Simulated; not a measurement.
# CsNb2Cu2: what a guessed cell relaxes into

Where does this trial cell of CsNb2Cu2 go when cell and atoms are let free?

Program: an electronic-structure code. Level of theory: DFT PBE, scalar-relativistic, plane waves, PAW. These are calculated values, not measurements.

## Step 1: The starting structure

The structure is hexagonal, space group P6mm (No. 183). The conventional cell has a = 5.569 Å, b = 5.569 Å, c = 20.000 Å, α = 90.00°, β = 90.00°, γ = 120.00°. Around Cs (site symmetry 6mm) lie 6 Cu at 4.17 Å and 6 Nb at 4.42 Å. Around Nb (site symmetry 3m) lie 3 Nb at 3.22 Å. Cu (site symmetry 3m) has 3 Cu at 3.22 Å as nearest neighbours.

As a file:

```
CELL_PARAMETERS angstrom
5.56922 0.00000 0.00000
-2.78461 4.82309 0.00000
0.00000 0.00000 20.00000
ATOMIC_POSITIONS crystal
Cs 0.00000 0.00000 0.50960
Nb 0.33333 0.66667 0.35789
Nb 0.66667 0.33333 0.35789
Cu 0.33333 0.66667 0.64211
Cu 0.66667 0.33333 0.64211
```

The cell is invented: Janus sheet modelled on a layer of TiB4, with Nb on the B sites and Cs on the Ti sites. The dimensions are guesses.

It is a sheet, periodic along a and b, with vacuum along c; volumes and pressures of the box carry no meaning, and space groups named for it are those of the box.

## Step 2: Probe: one point on a coarse mesh

input.yaml

```yaml
crystal:
  lattice:
    - [5.5692247, 0.0, 0.0]
    - [-2.78461235, 4.82309007, 0.0]
    - [0.0, 0.0, 20.0]
  atoms:
    - { symbol: Cs, position: [0.0, 0.0, 0.5096] }
    - { symbol: Nb, position: [0.33333333, 0.66666667, 0.35789352] }
    - { symbol: Nb, position: [0.66666667, 0.33333333, 0.35789352] }
    - { symbol: Cu, position: [0.33333333, 0.66666667, 0.64210648] }
    - { symbol: Cu, position: [0.66666667, 0.33333333, 0.64210648] }
  periodic: [true, true, false]
basis:
  ecutwfc: 420
kpoints:
  mp_grid: { grid: [6, 6, 1] }
hamiltonian:
  xc: pbe
scf:
  occupations: { method: gaussian, width: 0.1 }
  lower_state_search: "off"
output:
  forces: true
  stress: true
  eigenvalues: true
```

Launch:

```
dft run input.yaml --threads 1 --pin off --max-ram 2560MiB --backend cpu --events-out ev --progress --plain --runs-dir out
```

The program printed, cut to the lines that bear on the results:

```text
[...]
SCF converged after 14 iterations
Free energy (F): -28012.519242 eV
[...]
E sigma→0 (E₀):  -28012.487744 eV
Entropy (-TS):   -0.062996 eV (-12.599 meV/atom)
Fermi energy:    -4.216610 eV
[...]
--- Forces (eV/Å), atoms counted from 1 ---
  atom   1  Cs     0.00000000     0.00000000     0.08996786
  atom   2  Nb     0.00000000     0.00000000     0.09150187
  atom   3  Nb     0.00000000     0.00000000     0.09150187
  atom   4  Cu    -0.00000000     0.00000000    -0.13649105
  atom   5  Cu    -0.00000000     0.00000000    -0.13649105
[...]
--- 2D stress c σ (N/m, compression-positive) ---
       -8.205080       0.000000       0.000000
        0.000000      -8.205080       0.000000
        0.000000       0.000000       0.000000
  P = ½ c Tr σ = -8.2051 N/m
--- Band table (eV; the first three rows and the last of 7) ---
[...]
```

It took 31 s on 1 thread of AMD EPYC 7R43 (Zen 3), shared host; peak memory 0.98 GiB.

Read-out: largest force 0.14 eV/Å, gap on this mesh none (metal). A cheap, loose relaxation comes first.

## Step 3: A loose first relaxation

input.yaml: that of step 2 with these lines changed.

```diff
@@ -25 +25,6 @@
   eigenvalues: true
+relax:
+  adjacent_minimum: "off"
+  f_tol: 0.04
+  max_steps: 70
+  cell: { stress_2d_tol: 0.16 }
```

Launch:

```
dft run input.yaml --threads 1 --pin off --max-ram 2560MiB --backend cpu --events-out ev --progress --plain --runs-dir out
```

The program printed:

```text
Warning: crystal.periodic: the lattice vector that does not repeat stood 0.000° off the slab's normal, 20.000 Å along it as the deck builds it. The run solves the slab on a vector along the normal, 35.169 Å long, with every atom where it was (on the deck's vector they left 14.32 Å outside them, and the widest stretch free of ions among them is 3.03 Å). A fractional position that the run reports is one of the run's cell, which starts as this one, and not of the deck's: it goes into a deck with that cell's vectors. The slab on that cell runs as it stands in a deck that lists each atom with its symbol and moment, types crystal.periodic and leaves out crystal.checkpoint, crystal.saddle_side, crystal.structure_sha256, crystal.space_group, crystal.setting, crystal.reduce_to_primitive, crystal.supercell, crystal.defects and each atom's wyckoff. Where those keys changed the vectors of the plane, lay the indices of each lattice_plane and lattice_line anew on these rows. Along the normal they count this vector already. An outside_sphere can name other atoms there (type this run's as sites). In the order of the run's atom list the slab is: crystal.lattice: [[5.5692247, 0.0, 0.0], [-2.78461235, 4.82309007, 0.0], [0.0, -0.0, 35.1685184]]; position: [0.0, 0.0, 0.28980464528184385]; position: [0.33333333, 0.66666667, 0.2035306212956642]; position: [0.6666666700000001, 0.33333333, 0.2035306212956642]; position: [0.33333333, 0.66666667, 0.36515981293087396]; position: [0.6666666700000001, 0.33333333, 0.36515981293087396];
Warning: RAYON_NUM_THREADS=1 ignored (pool sized by the plan → 1); use --threads N
crystal.periodic: the lattice vector that does not repeat stood 0.000° off the slab's normal, 20.000 Å along it as the deck builds it. The run solves the slab on a vector along the normal, 35.169 Å long, with every atom where it was (on the deck's vector they left 14.32 Å outside them, and the widest stretch free of ions among them is 3.03 Å). A fractional position that the run reports is one of the run's cell, which starts as this one, and not of the deck's: it goes into a deck with that cell's vectors. The slab on that cell runs as it stands in a deck that lists each atom with its symbol and moment, types crystal.periodic and leaves out crystal.checkpoint, crystal.saddle_side, crystal.structure_sha256, crystal.space_group, crystal.setting, crystal.reduce_to_primitive, crystal.supercell, crystal.defects and each atom's wyckoff. Where those keys changed the vectors of the plane, lay the indices of each lattice_plane and lattice_line anew on these rows. Along the normal they count this vector already. An outside_sphere can name other atoms there (type this run's as sites). In the order of the run's atom list the slab is: crystal.lattice: [[5.5692247, 0.0, 0.0], [-2.78461235, 4.82309007, 0.0], [0.0, -0.0, 35.1685184]]; position: [0.0, 0.0, 0.28980464528184385]; position: [0.33333333, 0.66666667, 0.2035306212956642]; position: [0.6666666700000001, 0.33333333, 0.2035306212956642]; position: [0.33333333, 0.66666667, 0.36515981293087396]; position: [0.6666666700000001, 0.33333333, 0.36515981293087396];
Engine: dft, x86_64-unknown-linux-gnu
Pseudopotentials: kind: paw
Pseudopotential: Cs, paw, valence charge 9, recommended cutoff 420 eV (normal), Cs.paw
Pseudopotential: Nb, paw, valence charge 13, recommended cutoff 420 eV (normal), Nb.paw
Pseudopotential: Cu, paw, valence charge 19, recommended cutoff 420 eV (normal), Cu.paw
Functional definition: PBE
  parameter kappa = 0.804
  parameter beta = 0.06672455060314922
  exchange = pbe_x(kappa = kappa, mu = beta*pi^2/3)
  correlation = pbe_c(beta = beta)
Crystal: 5 atoms, lattice volume = 944.657 Å³
Basis set: ecut = 420 eV, 18597 PW (Γ), exchange–correlation on 80×80×480 points (8 copies of the dense FFT grid, shifted against one another)
Bands: 44, of which v1, the nominal top of the filled ones, is band 37 counted from 1 (36 counted from 0)
Symmetry: 12 space group operations
Space group: P6mm (ITA 183), of the structure as read, at distance tolerance 9.8e-5 Å
k-points: 7 of 36
Non-local potential: Cs, projectors of the file, l = 0: 3, l = 1: 2, l = 2: 2, l = 3: 2
Non-local potential: Nb, projectors of the file, l = 0: 3, l = 1: 2, l = 2: 2, l = 3: 1
Non-local potential: Cu, projectors of the file, l = 0: 3, l = 1: 2, l = 2: 3, l = 3: 1
PAW form: soft (Blöchl's): semilocal exchange-correlation on the pseudo side does not see the compensation charge
PAW one-centre angular grid: Cs, 194 points (default); XC on 64 Gauss nodes
PAW one-centre angular grid: Nb, 590 points (default); XC on 64 Gauss nodes
PAW one-centre angular grid: Cu, 590 points (default); XC on 64 Gauss nodes
Initial density: superposition of atomic densities (neutral atoms: chi_scale 0, normalization atom), corrected by the library's trained network
Initial wavefunctions: pseudopotential atomic-orbital guess
Functional: x = pbe(κ = 0.804, μ = 0.2195149727645171), c = pbe(β = 0.06672455060314922)
SCF iter   1: F=—  HF=-28012.824955 eV  |F-HF|=—  |Δ(HF+E_count)|=         —  Δρ=9.35e-3  dr2=1.18e1  ethr=1.77e-3  ⟨swp⟩=11.6  Hψ=1539  notcnv=0
preconditioner: auto → LDOS  [metal: Δε(μ)=0.046 eV  Ē_g=2.734 eV  σ=0.100 eV  W_gap=0.25  n_scr=96 (ndim 8)  ℏωp=7.5 eV  f_vac=0.717  D(μ)=9.16/eV (n_scr^D=32)  β→1.0]
SCF iter   2: F=—  HF=-28012.586295 eV  |F-HF|=—  |Δ(HF+E_count)|=   2.39e-1  Δρ=1.17e-2  dr2=2.06e0  ethr=1.77e-3  ⟨swp⟩=2.7  Hψ=527  notcnv=0  defer=5
SCF iter   3: F=—  HF=-28012.456711 eV  |F-HF|=—  |Δ(HF+E_count)|=   1.30e-1  Δρ=3.85e-3  dr2=1.26e-1  ethr=1.77e-3  ⟨swp⟩=2.0  Hψ=435  notcnv=0  defer=5
SCF iter   4: F=—  HF=-28012.500383 eV  |F-HF|=—  |Δ(HF+E_count)|=   4.37e-2  Δρ=2.45e-3  dr2=5.45e-2  ethr=1.72e-4  ⟨swp⟩=2.3  Hψ=437  notcnv=0  defer=5
SCF iter   5: F=—  HF=-28012.514491 eV  |F-HF|=—  |Δ(HF+E_count)|=   1.41e-2  Δρ=5.39e-4  dr2=7.05e-2  ethr=7.47e-5  ⟨swp⟩=2.1  Hψ=401  notcnv=0  defer=5
SCF iter   6: F=—  HF=-28012.519661 eV  |F-HF|=—  |Δ(HF+E_count)|=   5.17e-3  Δρ=6.87e-4  dr2=7.99e-2  ethr=7.47e-5  ⟨swp⟩=1.1  Hψ=310  notcnv=0  defer=5
SCF iter   7: F=—  HF=-28012.519325 eV  |F-HF|=—  |Δ(HF+E_count)|=   3.36e-4  Δρ=4.32e-4  dr2=3.73e-2  ethr=7.47e-5  ⟨swp⟩=1.0  Hψ=301  notcnv=0  defer=5
SCF iter   8: F=—  HF=-28012.519109 eV  |F-HF|=—  |Δ(HF+E_count)|=   2.16e-4  Δρ=9.26e-5  dr2=2.06e-3  ethr=5.11e-5  ⟨swp⟩=1.0  Hψ=301  notcnv=0  defer=5
SCF iter   9: F=—  HF=-28012.519126 eV  |F-HF|=—  |Δ(HF+E_count)|=   1.73e-5  Δρ=6.50e-5  dr2=5.95e-5  ethr=2.82e-6  ⟨swp⟩=1.9  Hψ=345  notcnv=0  defer=5
SCF iter  10: F=—  HF=-28012.519241 eV  |F-HF|=—  |Δ(HF+E_count)|=   1.15e-4  Δρ=1.50e-5  dr2=2.41e-6  ethr=8.15e-8  ⟨swp⟩=3.0  Hψ=524  notcnv=0  defer=5
SCF iter  11: F=—  HF=-28012.519241 eV  |F-HF|=—  |Δ(HF+E_count)|=   6.38e-8  Δρ=4.82e-6  dr2=1.81e-7  ethr=3.30e-9  ⟨swp⟩=3.9  Hψ=651  notcnv=0  defer=5
SCF iter  12: F=—  HF=-28012.519242 eV  |F-HF|=—  |Δ(HF+E_count)|=   8.15e-7  Δρ=7.19e-6  dr2=4.11e-7  ethr=1.37e-10  ⟨swp⟩=26.6  Hψ=1641  notcnv=0
SCF iter  13: F=—  HF=-28012.519242 eV  |F-HF|=—  |Δ(HF+E_count)|=   1.33e-8  Δρ=3.63e-6  dr2=1.18e-7  ethr=2.48e-10  ⟨swp⟩=2.1  Hψ=549  notcnv=0
SCF iter  14: F=-28012.519242 eV  HF=-28012.519242 eV  |F-HF|=1.47e-8  |Δ(HF+E_count)|=   1.35e-9  Δρ=1.20e-6  dr2=1.69e-8  ethr=1.37e-10  ⟨swp⟩=10.3  Hψ=1031  notcnv=0
SCF 1 converged in 14 iterations: F = -28012.519242 eV  dr2 = 1.69e-8
relax step   1: F+E_penalty+E_count = -28012.51924212 eV  Δ(F+E_penalty+E_count) = +0.000e0 eV  max|allowed force component| = 1.365e-1 eV/Å  Δτ_max = 0.0000 Å  P = -8.205 N/m  Ω = 944.657 Å³  fix = [c, alpha, beta]  reactions: c +0.000 N/m  (14 SCF iters, dr2 threshold 1.00e-7 eV, accepted)
[... from here on, the SCF cycles and remarks between the steps are left out ...]
relax step   2: F+E_penalty+E_count = -28013.87306009 eV  Δ(F+E_penalty+E_count) = -1.354e0 eV  max|allowed force component| = 1.102e-1 eV/Å  Δτ_max = 0.0105 Å  P = -8.647 N/m  Ω = 854.377 Å³  energy of the carried Pulay correction = +2.285e-3 eV  fix = [c, alpha, beta]  reactions: c +0.000 N/m  (13 SCF iters, dr2 threshold 5.00e-7 eV, accepted)
relax step   3: F+E_penalty+E_count = -28015.19202837 eV  Δ(F+E_penalty+E_count) = -1.319e0 eV  max|allowed force component| = 8.742e-2 eV/Å  Δτ_max = 0.0229 Å  P = -8.619 N/m  Ω = 768.598 Å³  energy of the carried Pulay correction = +4.681e-3 eV  fix = [c, alpha, beta]  reactions: c +0.000 N/m  (13 SCF iters, dr2 threshold 5.00e-7 eV, accepted)
relax step   4: F+E_penalty+E_count = -28016.38964429 eV  Δ(F+E_penalty+E_count) = -1.198e0 eV  max|allowed force component| = 7.284e-2 eV/Å  Δτ_max = 0.0177 Å  P = -7.549 N/m  Ω = 686.726 Å³  energy of the carried Pulay correction = +7.203e-3 eV  fix = [c, alpha, beta]  reactions: c -0.000 N/m  (12 SCF iters, dr2 threshold 5.00e-7 eV, accepted)
relax step   5: F+E_penalty+E_count = -28017.26382755 eV  Δ(F+E_penalty+E_count) = -8.742e-1 eV  max|allowed force component| = 5.148e-2 eV/Å  Δτ_max = 0.1407 Å  P = -4.637 N/m  Ω = 608.545 Å³  energy of the carried Pulay correction = +9.859e-3 eV  fix = [c, alpha, beta]  reactions: c -0.000 N/m  (13 SCF iters, dr2 threshold 5.00e-7 eV, accepted)
relax step   6: F+E_penalty+E_count = -28017.52230852 eV  Δ(F+E_penalty+E_count) = -2.585e-1 eV  max|allowed force component| = 1.539e-2 eV/Å  Δτ_max = 0.0600 Å  P = +1.036 N/m  Ω = 537.060 Å³  energy of the carried Pulay correction = +1.253e-2 eV  fix = [c, alpha, beta]  reactions: c +0.000 N/m  (12 SCF iters, dr2 threshold 5.00e-7 eV, accepted)
relax step   7: F+E_penalty+E_count = -28017.53220742 eV  Δ(F+E_penalty+E_count) = -9.899e-3 eV  max|allowed force component| = 2.209e-3 eV/Å  Δτ_max = 0.0284 Å  P = -0.136 N/m  Ω = 549.472 Å³  energy of the carried Pulay correction = +1.205e-2 eV  fix = [c, alpha, beta]  reactions: c -0.000 N/m  (10 SCF iters, dr2 threshold 5.00e-7 eV, accepted)
relax step   8: F+E_penalty+E_count = -28017.52547051 eV  Δ(F+E_penalty+E_count) = +6.737e-3 eV  max|allowed force component| = 2.338e-3 eV/Å  Δτ_max = 0.0000 Å  P = -0.151 N/m  Ω = 549.472 Å³  fix = [c, alpha, beta]  reactions: c -0.000 N/m  stress off target by 1.51e-1 N/m on what of the cell is left free  SCF on the basis re-selected at this cell (its energy is not comparable with the rows above)  (10 SCF iters)
basis re-selected at this cell: Δ(F+E_penalty+E_count) = +6.737e-3 eV, ΔP = -0.015 N/m vs the last step (what re-selecting the basis moved, of the pressure what is left beyond the Pulay correction that the steps carried, after the strain that the cell walked since its last selection, with what the two solves' SCF thresholds leave and, on support functions, any second-order correction that the steps lacked; it is no measure of the basis error at this ecutwfc). The dense FFT grid was sized anew with the basis: this SCF ran on 30×30×240 points, the steps before it on 40×40×240, so part of this shift can come from that change (see relax.cell in the input reference). This SCF's stress stands 1.51e-1 N/m from its target on what of the cell is left free (relax.cell.stress_2d_tol is 1.60e-1 N/m) and its largest allowed force component is 2.34e-3 eV/Å (relax.f_tol is 4.00e-2 eV/Å): within both
SCF converged after 10 iterations
Free energy (F): -28017.525471 eV
Harris-Foulkes:  -28017.525471 eV  (|F-HF|=7.07e-9)
Internal energy: -28017.493723 eV  (E = F + TS)
E sigma→0 (E₀):  -28017.509597 eV
Entropy (-TS):   -0.031747 eV (-6.349 meV/atom)
Fermi energy:    -4.239768 eV
--- Per-component energies (eV) ---
  E_band       = -2316.032238
  E_kinetic    = 1534.988705
  E_local      = -187951.868947  (includes V_loc(G=0)·N_el)
  E_nonlocal   = 1071.093158
  E_hartree    = 92483.360658
  E_xc         = -696.281576
  E_vxc        = -772.291660  (∫ρ·V_xc dr)
  E_paw        = -14553.583058  (= ΣΔE_a)
  E_vpaw       = -1164.678064  (= ΣTr[D̂ρ^β])
  E_aug_tail   = 0.000596  (compensation charges beyond the density's cutoff)
  E_ewald      = 80094.796741
  E_smearing   = -0.031747  (= −TS)
  E_closure    = 0.000000  (closes the sum)
  Σ components = -28017.525471   (vs F -28017.525471, Δ=0.00e0)
--- Forces (eV/Å), atoms counted from 1 ---
  atom   1  Cs    -0.00000000    -0.00000000     0.00233684
  atom   2  Nb     0.00000000     0.00000000     0.00031854
  atom   3  Nb    -0.00000000    -0.00000000     0.00031854
  atom   4  Cu    -0.00000000    -0.00000000    -0.00149022
  atom   5  Cu     0.00000000     0.00000000    -0.00149022
  max |Σ_I F_I| component: 6.51e-6 eV/Å
--- 2D stress c σ (N/m, compression-positive) ---
       -0.151210      -0.000000      -0.000000
       -0.000000      -0.151210      -0.000000
       -0.000000      -0.000000      -0.000000
  P = ½ c Tr σ = -0.1512 N/m
--- Band table (eV; the first three rows and the last of 7) ---
  k-point 0: bands = ["-115.9584", "-115.9459", "-73.4216", "-73.4216", "-73.3594", "-73.3594", "-73.2540", "-73.2418", "-58.4588", "-57.6844", "-35.2679", "-35.2679", "-34.6020", "-33.9802", "-33.2848", "-33.2848", "-26.5814", "-13.4955", "-13.0385", "-13.0385", "-8.6579", "-7.1908", "-6.4848", "-6.4848", "-6.4115", "-6.4115", "-6.3641", "-6.2838", "-6.2838", "-5.6971", "-5.6882", "-5.6882", "-5.1949", "-4.6478", "-4.6478", "-4.0212", "-3.4644", "-3.4644", "-2.7971", "-2.6089", "-2.6089", "-1.4814", "-1.0482", "-1.0482"]
[... 3 lines left out ...]
  ° read free of the cell's end (the report's vacuum.weakly_bound_levels)
--- Relaxed structure (7 steps of the walk, 7 accepted, 1 SCFs on fresh bases) ---
  F+E_penalty+E_count = -28017.52547051 eV   max|allowed force component| = 2.338e-3 eV/Å   (the final SCF, on the basis selected at the relaxed cell)
  cell:  # Å, volume = 549.4722 Å³
    - [4.247471910024099, 0.0, -6.210106318674162e-129]
    - [-2.1237359550120494, 3.6784185759416808, 5.969746104872584e-130]
    - [-3.921555514267984e-128, -1.828815247434853e-128, 35.1685184]
  atoms:
    - { symbol: Cs, position: [-3.3803416971890433e-34, -5.590403420059862e-35, 0.29180278515285146] }
    - { symbol: Nb, position: [0.33333333333333337, 0.6666666666666666, 0.19768363907199105] }
    - { symbol: Nb, position: [0.6666666666666667, 0.3333333333333333, 0.19768363907199105] }
    - { symbol: Cu, position: [0.33333333333333337, 0.6666666666666666, 0.37000772521904335] }
    - { symbol: Cu, position: [0.6666666666666667, 0.3333333333333333, 0.37000772521904335] }
```

Run time: 4.2 min. Hardware: 1 thread of AMD EPYC 7R43 (Zen 3), shared host; peak memory 1 GiB.

The steps of the relaxation:

| step | energy from step 1 (eV/cell) | largest force component (eV/Å) | area (Å²) |
| --- | --- | --- | --- |
| 1 | 0.0000 | 0.1365 | 26.861 |
| 2 | -1.3538 | 0.1102 | 24.294 |
| 3 | -2.6728 | 0.0874 | 21.855 |
| 4 | -3.8704 | 0.0728 | 19.527 |
| 5 | -4.7446 | 0.0515 | 17.304 |
| 6 | -5.0031 | 0.0154 | 15.271 |
| 7 | -5.0130 | 0.0022 | 15.624 |
| 8 | -5.0062 | 0.0023 | 15.624 |

Step 1 is the start. The plane-wave basis is chosen anew at step 8, where the geometry repeats and the energy can jump. The program itself set the box along c to 35.2 Å, to cut off the images.

|  | before | after |
| --- | --- | --- |
| a (Å) | 5.569 | 4.247 |
| b (Å) | 5.569 | 4.247 |
| γ (°) | 120.0 | 120.0 |
| area (Å²/atom) | 5.37 | 3.12 |
| thickness between outermost nuclei (Å) | 5.68 | 6.06 |
| shortest distance (Å) | 3.215 | 2.452 |
| layer group | p6mm (No. 77) | p6mm (No. 77) |

## Step 4: Spin check on a coarse mesh

input.yaml

```yaml
crystal:
  lattice:
    - [4.24747191, 0.0, 0.0]
    - [-2.123735955, 3.6784185759, 0.0]
    - [0.0, 0.0, 35.1685184]
  atoms:
    - { symbol: Cs, position: [0.0, 0.0, 0.2918027852] }
    - { symbol: Nb, position: [0.3333333333, 0.6666666667, 0.1976836391], spin: 1.0 }
    - { symbol: Nb, position: [0.6666666667, 0.3333333333, 0.1976836391], spin: 1.0 }
    - { symbol: Cu, position: [0.3333333333, 0.6666666667, 0.3700077252] }
    - { symbol: Cu, position: [0.6666666667, 0.3333333333, 0.3700077252] }
  periodic: [true, true, false]
basis:
  ecutwfc: 420
kpoints:
  mp_grid: { grid: [6, 6, 1] }
hamiltonian:
  xc: pbe
scf:
  occupations: { method: gaussian, width: 0.1 }
  lower_state_search: "off"
output:
  forces: true
  stress: true
  eigenvalues: true
  populations: true
magnetization:
  spin_polarized: true
```

Launch:

```
dft run input.yaml --threads 1 --pin off --max-ram 2560MiB --backend cpu --events-out ev --progress --plain --runs-dir out
```

The program printed, cut to the lines that bear on the results:

```text
[...]
SCF converged after 26 iterations
Magnetization: 0.2331 μB (36.6165 up, 36.3835 down)
Absolute magnetization: 0.2670 μB (∫|ρ↑−ρ↓|, with the PAW one-centre terms)
Spin contamination: 0.0068 ħ² per cell (⟨S²⟩ above its minimum at these occupations)
[...]
        0.000000       0.000000       0.000000
  P = ½ c Tr σ = -0.1917 N/m
--- Band table (eV; the first three rows and the last of 14) ---
[...]
  ° read free of the cell's end (the report's vacuum.weakly_bound_levels)
--- Löwdin populations: 5 sites ---
  site symbol       q [e]    m [muB]
     0     Cs      8.3713    -0.0024
     1     Nb     13.1162     0.1018
     2     Nb     13.1162     0.1018
     3     Cu     19.0458     0.0145
     4     Cu     19.0458     0.0145
  spilling = 0.004174 (of n_electrons = 73.000000)
```

It took 80 s on 1 thread of AMD EPYC 7R43 (Zen 3), shared host; peak memory 0.87 GiB.

By site:

| atom | moment in the atom's sphere (μB) | Löwdin electrons |
| --- | --- | --- |
| Cs1 | 0.00 | 8.37 |
| Nb2 | 0.07 | 13.12 |
| Nb3 | 0.07 | 13.12 |
| Cu4 | 0.01 | 19.05 |
| Cu5 | 0.01 | 19.05 |

The Löwdin counts miss 0.30 of the 73 electrons, which the atomic orbitals do not span, so they are no charges.

The same cell is solved with trial moments on Nb. The largest site moment that stays is 0.07 μB and the cell's total 0.23 μB. The workflow keeps spin only above 0.25 μB on a site, so the next run goes without spin.

[end of part 1 of 3]
